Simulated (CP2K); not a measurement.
# GFN2-xTB run of C2H8OSi2 (SMILES CC(=O)[SiH2][SiH3])

What is the energy difference between two shapes of C2H8OSi2 at GFN2-xTB? 

The results are computed with CP2K 2026.2.

2 further runs of the same task are left out: 2 set aside as unsound or not needed.

### Step 1. The structure to begin with

C2H8OSi2 has 13 atoms, charge 0, and is taken as a singlet. As SMILES, `CC(=O)[SiH2][SiH3]`. The shape comes from a force field and isn't a relaxed structure. This is one conformer, not always the lowest.

Bond lengths: C1–C2 1.479 Å, C2–O3 1.242 Å, C2–Si4 1.950 Å, Si4–Si5 2.285 Å, C1–H6 1.129 Å, C1–H7 1.045 Å, C1–H8 1.115 Å, Si4–H9 1.542 Å, Si4–H10 1.444 Å, Si5–H11 1.447 Å, Si5–H12 1.477 Å, Si5–H13 1.441 Å. Some angles: C1–C2–O3 124.6°, C1–C2–Si4 117.6°, O3–C2–Si4 117.7°, C2–Si4–Si5 105.1°, C2–C1–H6 109.6°, C2–C1–H7 113.7°, C2–C1–H8 106.0°, C2–Si4–H9 106.6°, C2–Si4–H10 111.8°, Si5–Si4–H9 111.3°.

### Step 2. Energy and forces at GFN2-xTB

The input, mol.inp:

```
&GLOBAL
    PROJECT mol
    RUN_TYPE ENERGY_FORCE
    PRINT_LEVEL MEDIUM
&END GLOBAL

&FORCE_EVAL
    METHOD Quickstep
    &DFT
        CHARGE 0
        MULTIPLICITY 1
        &QS
            METHOD XTB
            EPS_DEFAULT 1.0E-10
            &XTB
                GFN_TYPE TBLITE
                &TBLITE
                    METHOD GFN2
                &END TBLITE
                CHECK_ATOMIC_CHARGES F
            &END XTB
        &END QS
        &POISSON
            PERIODIC NONE
            POISSON_SOLVER ANALYTIC
        &END POISSON
        # self-consistent field
        &SCF
            SCF_GUESS ATOMIC
            EPS_SCF 1.0E-06
            MAX_SCF 150
            ADDED_MOS 4
            &DIAGONALIZATION
                ALGORITHM STANDARD
            &END DIAGONALIZATION
            &MIXING
                METHOD DIRECT_P_MIXING
                ALPHA 0.4
            &END MIXING
            &SMEAR ON
                METHOD FERMI_DIRAC
                ELECTRONIC_TEMPERATURE [K] 300
            &END SMEAR
        &END SCF
        # extra output
        &PRINT
            &MOMENTS
                PERIODIC F
                REFERENCE COM
                MAX_MOMENT 1
            &END MOMENTS
            &MO ON
                ENERGIES T
                OCCUPATION_NUMBERS T
                NDIGITS 6
                &EACH
                    QS_SCF 0
                &END EACH
                ADD_LAST NUMERIC
            &END MO
            &HIRSHFELD OFF
            &END HIRSHFELD
        &END PRINT
    &END DFT
    &SUBSYS
        # box in angstrom
        &CELL
            ABC [angstrom] 14.1 12.3 11.8
            PERIODIC NONE
        &END CELL
        &COORD
            C      4.934800     6.671650     6.535200
            C      6.006100     7.043850     5.585800
            O      5.826000     7.304350     4.384900
            Si     7.836000     7.085350     6.258000
            Si     8.813600     5.187250     5.443900
            H      4.835400     7.470950     7.326800
            H      5.048300     5.716350     6.942500
            H      3.978600     6.755150     5.967700
            H      7.742300     7.050350     7.796600
            H      8.508500     8.313850     5.907600
            H      8.953300     5.212850     4.003400
            H      8.063800     3.986150     5.864800
            H     10.121400     5.097450     6.041900
        &END COORD
    &END SUBSYS
    &PRINT
        &FORCES ON
        &END FORCES
    &END PRINT
&END FORCE_EVAL
```

Run with:

```console
$ OMP_NUM_THREADS=1 cp2k.psmp -i mol.inp > mol.out 2>&1
```

Standard output:

```text
CP2K| version string:                                       CP2K version 2026.2
[...]
 GLOBAL| Method name                                                        CP2K
[...]
 GLOBAL| Run type                                                   ENERGY_FORCE
[...]
                             - Atoms:                                         13
[...]
                             - Spherical basis functions:                     38
[...]
 Number of electrons:                                                         30
[...]
  *** SCF run converged in    21 steps ***
[...]
  Fermi energy:                                                -0.30250926988303
[...]
 TB_DIPOLE| Moment [Debye]          1.31114440      -0.82167170       2.53030828
 TB_DIPOLE| Derivative [a.u.]       0.00000000       0.00000000       0.00000000
[...]
 ENERGY| Total FORCE_EVAL ( QS ) energy [hartree]            -15.835214146327317
 FORCES| Atomic forces [hartree/bohr]
 FORCES|   Atom     x               y               z               |f|
 FORCES|      1 -3.67305171E-02  4.83374468E-02 -1.32020044E-02   6.21283555E-02
 FORCES|      2  2.24680339E-02  1.42752173E-02 -3.28637133E-02   4.22920563E-02
 FORCES|      3  9.55713863E-04 -9.92215986E-03  4.10063432E-02   4.22005074E-02
 FORCES|      4 -1.34915774E-02 -5.45024737E-03  1.89863002E-02   2.39208581E-02
 FORCES|      5 -6.78356530E-03 -4.27948954E-03  2.41000578E-03   8.37489802E-03
 FORCES|      6  9.27729839E-03 -1.87932234E-02 -1.06251367E-02   2.34978093E-02
 FORCES|      7  5.67505498E-03 -2.19058639E-02  1.26927636E-02   2.59457004E-02
 FORCES|      8  6.27167345E-03 -8.24102633E-03  7.43093028E-03   1.27462594E-02
 FORCES|      9 -4.30973055E-04  2.18188482E-03 -1.79457141E-02   1.80830034E-02
 FORCES|     10  3.57180837E-04  6.89677175E-03 -2.24806369E-03   7.26270123E-03
 FORCES|     11  6.18007274E-04 -2.19179131E-03 -5.17390073E-03   5.65288696E-03
 FORCES|     12  2.17515134E-03  1.98201043E-03 -2.80971549E-03   4.06867913E-03
 FORCES|     13  9.63851877E-03 -2.88952936E-03  2.34190531E-03   1.03312605E-02
[...]
```

It took 0.97 s on 1 thread of Intel Xeon 6975P-C (Granite Rapids), shared host; peak memory 0.19 GiB.

### Step 3. The distorted shape at the same level

The input, calc.inp:

```
&GLOBAL
   PROJECT calc
   RUN_TYPE ENERGY_FORCE
   PRINT_LEVEL MEDIUM
&END GLOBAL
&FORCE_EVAL
   METHOD QS
   &DFT
      ! Quickstep
      &QS
         METHOD XTB
         EPS_DEFAULT 1.0E-10
         &XTB
            GFN_TYPE TBLITE
            &TBLITE
               METHOD GFN2
            &END TBLITE
            CHECK_ATOMIC_CHARGES F
         &END XTB
      &END QS
      &POISSON
         PERIODIC NONE
         POISSON_SOLVER ANALYTIC
      &END POISSON
      ! self-consistent field
      &SCF
         SCF_GUESS ATOMIC
         EPS_SCF 1.0E-06
         MAX_SCF 150
         ADDED_MOS 4
         &DIAGONALIZATION
            ALGORITHM STANDARD
         &END DIAGONALIZATION
         &MIXING
            METHOD DIRECT_P_MIXING
            ALPHA 0.4
         &END MIXING
         &SMEAR ON
            METHOD FERMI_DIRAC
            ELECTRONIC_TEMPERATURE [K] 300
         &END SMEAR
      &END SCF
      &PRINT
         &MOMENTS
            PERIODIC F
            REFERENCE COM
            MAX_MOMENT 1
         &END MOMENTS
         &MO ON
            ENERGIES T
            OCCUPATION_NUMBERS T
            NDIGITS 6
            &EACH
               QS_SCF 0
            &END EACH
            ADD_LAST NUMERIC
         &END MO
         &HIRSHFELD OFF
         &END HIRSHFELD
      &END PRINT
   &END DFT
   ! atoms, cell and kinds
   &SUBSYS
      &CELL
         ABC 14.2 12.4 11.8
         PERIODIC NONE
      &END CELL
      &COORD
         C      5.074982     6.629442     6.522511
         C      6.061810     7.076210     5.600892
         O      5.936906     7.341604     4.302527
         Si     7.894881     7.193506     6.218487
         Si     8.858558     5.222322     5.439533
         H      4.948409     7.513844     7.303997
         H      5.127983     5.831944     6.950960
         H      3.996825     6.820284     5.973416
         H      7.857995     7.067538     7.804330
         H      8.702854     8.394294     5.855595
         H      9.061328     5.241442     3.995670
         H      8.133430     4.005706     5.938074
         H     10.203174     5.148784     6.014077
      &END COORD
   &END SUBSYS
   &PRINT
      &FORCES ON
      &END FORCES
   &END PRINT
&END FORCE_EVAL
```

Run with:

```console
$ OMP_NUM_THREADS=1 cp2k.psmp -i calc.inp -o calc.out
```

Standard output:

```text
CP2K| version string:                                       CP2K version 2026.2
[...]
 GLOBAL| Method name                                                        CP2K
[...]
 GLOBAL| Run type                                                   ENERGY_FORCE
[...]
                             - Atoms:                                         13
[...]
                             - Spherical basis functions:                     38
[...]
 Number of electrons:                                                         30
[...]
  *** SCF run converged in    24 steps ***
[...]
  Fermi energy:                                                -0.31957359281186
[...]
 TB_DIPOLE| Moment [Debye]          1.12326031      -0.90673152       3.01153158
 TB_DIPOLE| Derivative [a.u.]       0.00000000       0.00000000       0.00000000
[...]
 ENERGY| Total FORCE_EVAL ( QS ) energy [hartree]            -15.772580319043458
 FORCES| Atomic forces [hartree/bohr]
 FORCES|   Atom     x               y               z               |f|
 FORCES|      1 -1.07122663E-01  2.25075133E-01 -8.21195608E-02   2.62445619E-01
 FORCES|      2  4.85221390E-02  3.21758474E-02 -1.18423594E-01   1.31961474E-01
 FORCES|      3 -8.30913824E-04 -2.41529650E-02  1.14415962E-01   1.16940449E-01
 FORCES|      4  2.43795600E-03 -6.97938741E-03  1.92956757E-02   2.06634600E-02
 FORCES|      5 -2.54406538E-03 -1.51093303E-03  6.43656744E-03   7.08410811E-03
 FORCES|      6  1.33272509E-02 -3.09599427E-02 -1.82509033E-02   3.83305249E-02
 FORCES|      7  1.64964905E-02 -1.74199209E-01  8.92853543E-02   1.96441780E-01
 FORCES|      8  3.84639289E-02 -2.21655945E-02  1.93203276E-02   4.84155189E-02
 FORCES|      9 -1.48645678E-03  6.26457653E-03 -2.48407786E-02   2.56616203E-02
 FORCES|     10 -1.11667738E-02 -6.20521007E-03  2.33156416E-03   1.29860564E-02
 FORCES|     11 -2.35583149E-03 -3.69756172E-03 -1.23369024E-03   4.55454677E-03
 FORCES|     12  5.05215380E-03  8.21968695E-03 -6.84755864E-03   1.18311695E-02
 FORCES|     13  1.20678473E-03 -1.86444106E-03  6.30634367E-04   2.30871600E-03
[...]
```

It took 0.97 s on 1 thread of Intel Xeon 6975P-C (Granite Rapids), shared host; peak memory 0.19 GiB.

### Step 4. Outcome

At GFN2-xTB:

| quantity | value |
| --- | --- |
| first shape: total energy | -15.83521 Eh |
| first shape: dipole moment (from atomic charges alone) | 2.97 D |
| first shape: HOMO energy | -9.80 eV |
| first shape: LUMO energy | -7.34 eV |
| first shape: HOMO–LUMO gap | 2.46 eV |
| first shape: largest force on an atom | 3.195 eV/Å |
| distorted shape: total energy | -15.77258 Eh |
| distorted shape: dipole moment (from atomic charges alone) | 3.34 D |
| distorted shape: HOMO energy | -9.87 eV |
| distorted shape: LUMO energy | -7.80 eV |
| distorted shape: HOMO–LUMO gap | 2.07 eV |
| distorted shape: largest force on an atom | 13.495 eV/Å |
| energy change with the atoms displaced | 1.704 eV |

With the atoms displaced the energy rises by 1.70 eV (164 kJ/mol). The first shape isn't relaxed at this level, so the change isn't measured from a minimum. The largest force (first shape) is 3.19 eV/Å: the shape isn't a stationary point for this species at this level. The dipole (first shape) comes from point charges on the atoms alone, without atomic dipoles, so it is partial. The dipole (distorted shape) comes from point charges on the atoms alone, without atomic dipoles, so it is partial.
